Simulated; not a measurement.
# HgS3: a trial structure relaxed, part 3 of 3

Aim: relax HgS3 from this start, Cu3Pd type (P4/mmm, No. 123), and see where it ends.

DFT r2SCAN, scalar-relativistic, plane waves, PAW. Earlier steps stand in the parts before.

## 5. The relaxation

The input, input.yaml:

```yaml
crystal:
  lattice:
    - [4.6876007278, 0.0, 0.0]
    - [0.0, 4.6876007278, 0.0]
    - [0.0, 0.0, 3.3343541392]
  atoms:
    - { symbol: Hg, position: [0.0, 0.0, 0.0] }
    - { symbol: S, position: [0.0, 0.5, 0.5] }
    - { symbol: S, position: [0.5, 0.0, 0.5] }
    - { symbol: S, position: [0.5, 0.5, 0.0] }
basis:
  ecutwfc: 500
kpoints:
  mp_grid: { grid: [10, 10, 14] }
hamiltonian:
  xc: r2scan
scf:
  occupations: { method: gaussian, width: 0.1 }
output:
  forces: true
  stress: true
  eigenvalues: true
relax:
  adjacent_minimum: "off"
  f_tol: 0.01
  max_steps: 80
  cell: { stress_tol: 0.05 }
```

Run with:

```console
$ dft run input.yaml --threads 1 --pin off --max-ram 2560MiB --backend cpu --events-out ev --progress --plain --runs-dir out
```

The program printed:

```text
Warning: RAYON_NUM_THREADS=1 ignored (pool sized by the plan → 1); use --threads N
Engine: dft, aarch64-unknown-linux-gnu
Pseudopotentials: kind: paw
Pseudopotential: Hg, paw, valence charge 20, recommended cutoff 500 eV (meta_gga), Hg.paw
Pseudopotential: S, paw, valence charge 6, recommended cutoff 500 eV (meta_gga), S.paw
Functional definition: r2SCAN
  parameter k0 = 0.174
  parameter k1 = 0.065
  parameter a1 = 4.9479
  exchange = r2scan_x(k0 = k0, k1 = k1, a1 = a1)
  correlation = r2scan_c
Crystal: 4 atoms, lattice volume = 73.268 Å³
Basis set: ecut = 500 eV, 1877 PW (Γ), exchange–correlation on 144×144×100 points (64 copies of the dense FFT grid, shifted against one another)
Bands: 23, of which v1, the nominal top of the filled ones, is band 19 counted from 1 (18 counted from 0)
Symmetry: 16 space group operations
Space group: P4/mmm (ITA 123), of the structure as read, at distance tolerance 4.2e-5 Å
k-points: 168 of 1400
Non-local potential: Hg, projectors of the file, l = 0: 3, l = 1: 2, l = 2: 2, l = 3: 1
Non-local potential: S, projectors of the file, l = 0: 2, l = 1: 2, l = 2: 2
PAW form: soft (Blöchl's): semilocal exchange-correlation on the pseudo side does not see the compensation charge
PAW frozen core: Hg, regenerated for the run's functional (the file was generated under x = pbe(κ = 0.804, μ = 0.2195149727645171), c = pbe(β = 0.06672455060314922))
PAW frozen core: S, regenerated for the run's functional (the file was generated under x = pbe(κ = 0.804, μ = 0.2195149727645171), c = pbe(β = 0.06672455060314922))
PAW one-centre angular grid: Hg, 590 points (default); XC on 160 Gauss nodes
PAW one-centre angular grid: S, 302 points (default); XC on 160 Gauss nodes
Initial density: superposition of atomic densities (neutral atoms: chi_scale 0, normalization atom), corrected by the library's trained network
Initial wavefunctions: pseudopotential atomic-orbital guess
Functional: x = r2scan, c = r2scan; τ floored in thin density (d = 2e-4 eV/Å³)
SCF iter   1: F=—  HF=-16541.747156 eV  |F-HF|=—  |Δ(HF+E_count)|=         —  Δρ=1.06e-2  dr2=9.13e-2  dr2_τ=2.58e-2  ethr=1.77e-3  ⟨swp⟩=5.2  Hψ=16488  notcnv=0
preconditioner: auto → Kerker (q_TF=auto, 2.446 Å⁻¹)  [metal: Δε(μ)=0.008 eV  Ē_g=8.714 eV  σ=0.100 eV  W_gap=0.05  n_scr=18 (ndim 8)  ℏωp=23.8 eV  f_vac=0.000  D(μ)=2.81/eV (n_scr^D=18)]
SCF iter   2: F=—  HF=-16541.761008 eV  |F-HF|=—  |Δ(HF+E_count)|=   1.39e-2  Δρ=5.27e-3  dr2=1.22e-2  dr2_τ=1.83e-3  ethr=2.40e-4  ⟨swp⟩=2.5  Hψ=6560  notcnv=0  defer=3
SCF iter   3: F=—  HF=-16541.761273 eV  |F-HF|=—  |Δ(HF+E_count)|=   2.65e-4  Δρ=1.96e-3  dr2=1.80e-3  dr2_τ=2.36e-4  ethr=3.21e-5  ⟨swp⟩=2.3  Hψ=5587  notcnv=0  defer=3
SCF iter   4: F=—  HF=-16541.761698 eV  |F-HF|=—  |Δ(HF+E_count)|=   4.25e-4  Δρ=4.78e-4  dr2=2.03e-4  dr2_τ=2.25e-5  ethr=4.73e-6  ⟨swp⟩=1.2  Hψ=4392  notcnv=0  defer=3
SCF iter   5: F=—  HF=-16541.761723 eV  |F-HF|=—  |Δ(HF+E_count)|=   2.52e-5  Δρ=1.28e-4  dr2=1.46e-5  dr2_τ=5.38e-7  ethr=5.33e-7  ⟨swp⟩=2.2  Hψ=5704  notcnv=0  defer=3
SCF iter   6: F=—  HF=-16541.761735 eV  |F-HF|=—  |Δ(HF+E_count)|=   1.24e-5  Δρ=2.59e-5  dr2=4.24e-7  dr2_τ=5.67e-8  ethr=3.84e-8  ⟨swp⟩=2.1  Hψ=6181  notcnv=0  defer=3
SCF iter   7: F=-16541.761735 eV  HF=-16541.761735 eV  |F-HF|=4.61e-9  |Δ(HF+E_count)|=   4.75e-8  Δρ=5.73e-6  dr2=3.31e-8  dr2_τ=1.85e-9  ethr=2.63e-10  ⟨swp⟩=5.1  Hψ=16280  notcnv=0
SCF 1 converged in 7 iterations: F = -16541.761735 eV  dr2 = 3.31e-8
relax step   1: F+E_penalty+E_count = -16541.76173520 eV  Δ(F+E_penalty+E_count) = +0.000e0 eV  max|allowed force component| = 2.041e-29 eV/Å  Δτ_max = 0.0000 Å  P = +0.179 GPa  Ω = 73.268 Å³  (7 SCF iters, dr2 threshold 1.00e-7 eV, accepted)
Crystal: 4 atoms, lattice volume = 73.571 Å³
Initial density: handed on by an earlier stage of this run
Initial wavefunctions: those handed on with the density
iter 1 solved again at ethr=5.70e-7 eV; its pass at ethr=3.10e-3 eV (dr2=2.17e-4 eV) is discarded
SCF iter   1: F=—  HF=-16541.758555 eV  |F-HF|=—  |Δ(HF+E_count)|=         —  Δρ=6.44e-4  dr2=1.85e-4  dr2_τ=3.62e-3  ethr=5.70e-7  ⟨swp⟩=2.9  Hψ=23274  notcnv=0
preconditioner: auto → Kerker (q_TF=auto, 2.444 Å⁻¹)  [metal: Δε(μ)=0.002 eV  Ē_g=8.634 eV  σ=0.100 eV  W_gap=0.01  n_scr=18 (ndim 8)  ℏωp=23.7 eV  f_vac=0.000  D(μ)=3.05/eV (n_scr^D=30)]
SCF iter   2: F=—  HF=-16541.762179 eV  |F-HF|=—  |Δ(HF+E_count)|=   3.62e-3  Δρ=3.12e-4  dr2=4.66e-5  dr2_τ=5.05e-6  ethr=4.86e-7  ⟨swp⟩=2.0  Hψ=7095  notcnv=0
SCF iter   3: F=—  HF=-16541.762183 eV  |F-HF|=—  |Δ(HF+E_count)|=   4.08e-6  Δρ=1.49e-4  dr2=1.12e-5  dr2_τ=6.45e-7  ethr=1.23e-7  ⟨swp⟩=1.0  Hψ=3864  notcnv=0
SCF iter   4: F=—  HF=-16541.762186 eV  |F-HF|=—  |Δ(HF+E_count)|=   2.95e-6  Δρ=3.38e-5  dr2=1.34e-6  dr2_τ=1.54e-7  ethr=2.95e-8  ⟨swp⟩=2.4  Hψ=6325  notcnv=0
SCF iter   5: F=-16541.762186 eV  HF=-16541.762186 eV  |F-HF|=5.91e-8  |Δ(HF+E_count)|=   9.61e-8  Δρ=1.44e-5  dr2=1.45e-7  dr2_τ=7.14e-9  ethr=9.03e-10  ⟨swp⟩=5.0  Hψ=15217  notcnv=0
SCF 2 converged in 5 iterations: F = -16541.762186 eV  dr2 = 1.45e-7
relax step   2: F+E_penalty+E_count = -16541.76218599 eV  Δ(F+E_penalty+E_count) = -4.508e-4 eV  max|allowed force component| = 3.402e-30 eV/Å  Δτ_max = 0.0000 Å  P = -0.165 GPa  Ω = 73.571 Å³  energy of the carried Pulay correction = -7.919e-5 eV  (5 SCF iters, dr2 threshold 3.43e-7 eV, accepted)
Crystal: 4 atoms, lattice volume = 73.414 Å³
iter 1 solved again at ethr=7.64e-8 eV; its pass at ethr=3.10e-3 eV (dr2=2.90e-5 eV) is discarded
SCF iter   1: F=—  HF=-16541.761986 eV  |F-HF|=—  |Δ(HF+E_count)|=         —  Δρ=2.11e-4  dr2=2.22e-5  dr2_τ=4.14e-4  ethr=7.64e-8  ⟨swp⟩=3.1  Hψ=21178  notcnv=0
preconditioner: auto → Kerker (q_TF=auto, 2.445 Å⁻¹)  [metal: Δε(μ)=0.010 eV  Ē_g=8.642 eV  σ=0.100 eV  W_gap=0.06  n_scr=18 (ndim 8)  ℏωp=23.7 eV  f_vac=0.000  D(μ)=3.03/eV (n_scr^D=30)]
SCF iter   2: F=—  HF=-16541.762434 eV  |F-HF|=—  |Δ(HF+E_count)|=   4.49e-4  Δρ=1.08e-4  dr2=6.22e-6  dr2_τ=5.69e-7  ethr=5.83e-8  ⟨swp⟩=2.0  Hψ=7099  notcnv=0
SCF iter   3: F=—  HF=-16541.762434 eV  |F-HF|=—  |Δ(HF+E_count)|=   3.05e-8  Δρ=5.40e-5  dr2=1.53e-6  dr2_τ=9.28e-8  ethr=1.64e-8  ⟨swp⟩=1.0  Hψ=3864  notcnv=0
SCF iter   4: F=—  HF=-16541.762435 eV  |F-HF|=—  |Δ(HF+E_count)|=   1.96e-7  Δρ=1.57e-5  dr2=3.40e-7  dr2_τ=3.82e-8  ethr=4.03e-9  ⟨swp⟩=2.4  Hψ=6081  notcnv=0
SCF iter   5: F=-16541.762435 eV  HF=-16541.762435 eV  |F-HF|=8.26e-9  |Δ(HF+E_count)|=   2.23e-8  Δρ=5.49e-6  dr2=1.82e-8  dr2_τ=9.79e-10  ethr=4.03e-10  ⟨swp⟩=4.2  Hψ=12545  notcnv=0
SCF 3 converged in 5 iterations: F = -16541.762435 eV  dr2 = 1.82e-8
relax step   3: F+E_penalty+E_count = -16541.76243462 eV  Δ(F+E_penalty+E_count) = -2.486e-4 eV  max|allowed force component| = 3.944e-30 eV/Å  Δτ_max = 0.0000 Å  P = +0.006 GPa  Ω = 73.414 Å³  energy of the carried Pulay correction = -3.814e-5 eV  (5 SCF iters, dr2 threshold 1.53e-7 eV, accepted)
Initial wavefunctions: pseudopotential atomic-orbital guess (no wavefunctions were taken with the density)
iter 1 solved again at ethr=1.64e-8 eV; its pass at ethr=3.10e-3 eV (dr2=6.25e-6 eV) is discarded
SCF iter   1: F=—  HF=-16541.762448 eV  |F-HF|=—  |Δ(HF+E_count)|=         —  Δρ=6.84e-5  dr2=8.48e-8  dr2_τ=8.98e-8  ethr=1.64e-8  ⟨swp⟩=3.9  Hψ=28247  notcnv=0
preconditioner: auto → Kerker (q_TF=auto, 2.445 Å⁻¹)  [metal: Δε(μ)=0.010 eV  Ē_g=8.642 eV  σ=0.100 eV  W_gap=0.06  n_scr=18 (ndim 8)  ℏωp=23.7 eV  f_vac=0.000  D(μ)=3.04/eV (n_scr^D=30)]
SCF iter   2: F=—  HF=-16541.762469 eV  |F-HF|=—  |Δ(HF+E_count)|=   2.06e-5  Δρ=3.47e-5  dr2=2.58e-8  dr2_τ=2.85e-7  ethr=2.23e-10  ⟨swp⟩=2.0  Hψ=6393  notcnv=0
SCF iter   3: F=—  HF=-16541.762475 eV  |F-HF|=—  |Δ(HF+E_count)|=   6.70e-6  Δρ=1.34e-6  dr2=1.03e-9  dr2_τ=1.58e-10  ethr=6.79e-11  ⟨swp⟩=2.0  Hψ=6422  notcnv=0
SCF iter   4: F=—  HF=-16541.762475 eV  |F-HF|=—  |Δ(HF+E_count)|=   2.10e-9  Δρ=6.05e-7  dr2=4.85e-10  dr2_τ=4.97e-11  ethr=2.71e-12  ⟨swp⟩=2.1  Hψ=6050  notcnv=0
SCF iter   5: F=-16541.762475 eV  HF=-16541.762475 eV  |F-HF|=1.82e-11  |Δ(HF+E_count)|=  3.82e-10  Δρ=1.48e-7  dr2=1.59e-11  dr2_τ=2.71e-12  ethr=1.00e-12  ⟨swp⟩=3.2  Hψ=14948  notcnv=0
SCF 4 converged in 5 iterations: F = -16541.762475 eV  dr2 = 1.59e-11
relax step   4: F+E_penalty+E_count = -16541.76247549 eV  Δ(F+E_penalty+E_count) = -4.087e-5 eV  max|allowed force component| = 4.536e-30 eV/Å  Δτ_max = 0.0000 Å  P = +0.007 GPa  Ω = 73.414 Å³  stress off target by 1.64e-2 GPa  SCF on the basis re-selected at this cell (its energy is not comparable with the rows above)  (5 SCF iters)
basis re-selected at this cell: Δ(F+E_penalty+E_count) = -4.087e-5 eV, ΔP = +0.000 GPa vs the last step (what re-selecting the basis moved, of the pressure what is left beyond the Pulay correction that the steps carried, after the strain that the cell walked since its last selection, with what the two solves' SCF thresholds leave and, on support functions, any second-order correction that the steps lacked; it is no measure of the basis error at this ecutwfc). This SCF's stress stands 1.64e-2 GPa from its target on what of the cell is left free (relax.cell.stress_tol is 5.00e-2 GPa) and its largest allowed force component is 4.54e-30 eV/Å (relax.f_tol is 1.00e-2 eV/Å): within both
SCF converged after 5 iterations
Free energy (F): -16541.762475 eV
Harris-Foulkes:  -16541.762475 eV  (|F-HF|=1.82e-11)
Internal energy: -16541.747300 eV  (E = F + TS)
E sigma→0 (E₀):  -16541.754888 eV
Entropy (-TS):   -0.015176 eV (-3.794 meV/atom)
Fermi energy:    9.927647 eV
--- Per-component energies (eV) ---
  E_band       = -427.039061
  E_kinetic    = 914.312074
  E_local      = -3433.689036  (includes V_loc(G=0)·N_el)
  E_nonlocal   = 163.202475
  E_hartree    = 1468.492976
  E_xc         = -477.654409
  E_vxc        = -565.141051  (∫ρ·V_xc dr)
  E_paw        = -11799.867720  (= ΣΔE_a)
  E_vpaw       = -475.513607  (= ΣTr[D̂ρ^β])
  E_aug_tail   = 0.000395  (compensation charges beyond the density's cutoff)
  E_vtau       = 32.803771  (kinetic-family band-sum trace: ∫τ·v_τ [+ j·A + Jᵃ·Aᵃ] dr)
  E_ewald      = -3376.065826
  E_core_change = -0.478228  (= ΣΔE_core)
  E_smearing   = -0.015176  (= −TS)
  E_closure    = 0.000000  (closes the sum)
  Σ components = -16541.762475   (vs F -16541.762475, Δ=0.00e0)
--- Forces (eV/Å), atoms counted from 1 ---
  atom   1  Hg    -0.00000000    -0.00000000     0.00000000
  atom   2  S      0.00000000     0.00000000     0.00000000
  atom   3  S      0.00000000     0.00000000     0.00000000
  atom   4  S      0.00000000    -0.00000000     0.00000000
  max |Σ_I F_I| component: 7.10e-30 eV/Å
--- Stress (GPa, compression-positive) ---
        0.001678      -0.000000       0.000000
       -0.000000       0.001678       0.000000
        0.000000       0.000000       0.016423
  P = ⅓ Tr σ = 0.0066 GPa (0.066 kbar)
--- Band table (eV; the first three rows and the last of 168) ---
  k-point 0: bands = ["-106.6814", "-54.5632", "-54.5530", "-54.5530", "-5.7070", "-2.7317", "-1.2959", "2.8447", "3.3554", "3.5474", "3.5474", "3.9084", "4.0890", "4.0890", "7.3479", "7.8163", "7.8163", "8.3180", "9.8716", "11.4119", "12.2005", "12.2005", "16.3403"]
  k-point 1: bands = ["-106.6814", "-54.5638", "-54.5529", "-54.5529", "-5.6514", "-2.6940", "-1.3147", "2.8900", "3.3604", "3.4135", "3.4135", "3.8675", "4.2443", "4.2443", "6.8722", "7.9036", "7.9036", "8.7231", "9.7123", "11.2241", "12.0201", "12.0201", "16.6048"]
  k-point 2: bands = ["-106.6814", "-54.5656", "-54.5528", "-54.5528", "-5.4860", "-2.5847", "-1.3841", "3.0157", "3.1732", "3.1732", "3.3745", "3.7444", "4.5599", "4.5599", "6.1563", "8.1495", "8.1495", "9.2094", "9.3144", "10.8090", "11.5261", "11.5261", "16.8102"]
  k-point 167: bands = ["-106.6812", "-54.5758", "-54.5521", "-54.5521", "-2.8394", "-2.7276", "-2.7276", "3.3887", "3.5295", "3.5524", "3.7112", "3.7112", "3.7842", "4.1431", "4.1431", "5.1539", "7.9772", "9.7178", "10.0204", "10.9729", "10.9729", "11.8995", "18.2839"]
--- Relaxed structure (3 steps of the walk, 3 accepted, 1 SCFs on fresh bases) ---
  F+E_penalty+E_count = -16541.76247549 eV   max|allowed force component| = 4.536e-30 eV/Å   (the final SCF, on the basis selected at the relaxed cell)
  cell:  # Å, volume = 73.4136 Å³
    - [4.7029011248087285, 2.211450964587694e-33, 4.315026272366232e-33]
    - [2.211450964587694e-33, 4.7029011248087285, 4.315026272366232e-34]
    - [2.762403176538517e-33, 3.0693368628205747e-34, 3.319289198570467]
  atoms:
    - { symbol: Hg, position: [-5.380639238837972e-35, -2.577882082573286e-36, -1.0576210280150265e-38] }
    - { symbol: S, position: [6.654408892381837e-35, 0.49999999999999994, 0.5] }
    - { symbol: S, position: [0.49999999999999994, 2.95904752668918e-36, 0.5] }
    - { symbol: S, position: [0.49999999999999994, 0.49999999999999994, 1.022366993748325e-37] }
```

Run time: 2.2 min. Hardware: 1 thread of Arm Neoverse V2, shared host; peak memory 0.69 GiB.

Step by step:

| step | energy from step 1 (eV/cell) | largest force component (eV/Å) | pressure (GPa) | volume (Å³) |
| --- | --- | --- | --- | --- |
| 1 | 0.0000 | 0.0000 | 0.18 | 73.27 |
| 2 | -0.0005 | 0.0000 | -0.17 | 73.57 |
| 3 | -0.0007 | 0.0000 | 0.01 | 73.41 |
| 4 | -0.0007 | 0.0000 | 0.01 | 73.41 |

Step 1 is the start. Step 4 repeats the geometry before it on a plane-wave basis chosen anew for that cell, so its energy need not be comparable with the rows above.

|  | before | after | change |
| --- | --- | --- | --- |
| a (Å) | 4.688 | 4.703 | +0.3 % |
| b (Å) | 4.688 | 4.703 | +0.3 % |
| c (Å) | 3.334 | 3.319 | -0.5 % |
| volume (Å³/atom) | 18.32 | 18.35 | +0.2 % |
| shortest distance (Å) | 2.876 | 2.878 | +0.1 % |
| space group (0.01 Å) | P4/mmm | P4/mmm | same |

The run keeps the 16 symmetry operations of the start, so it could not have lowered the symmetry.

## 6. Results

The summary covers parts 1 to 3. Changes of volume or cell count from the first structure of part 1.

Formation energies count from the elements, computed with the same settings in runs not shown here.

| quantity | value |
| --- | --- |
| cell | a = 4.703 Å, b = 4.703 Å, c = 3.319 Å, α = 90.00°, β = 90.00°, γ = 90.00° |
| space group | P4/mmm (No. 123) |
| volume | 18.35 Å³/atom |
| gap on the mesh | none (metal) |
| formation energy from the elements | +0.878 eV/atom |

What this shows: The space group stayed P4/mmm, and from the first guess the volume went from 21.08 to 18.35 Å³/atom. The formation energy of +0.88 eV/atom is positive, so the elements lie lower than this structure; another structure of the compound can lie lower. The runs treat Hg without spin-orbit coupling.
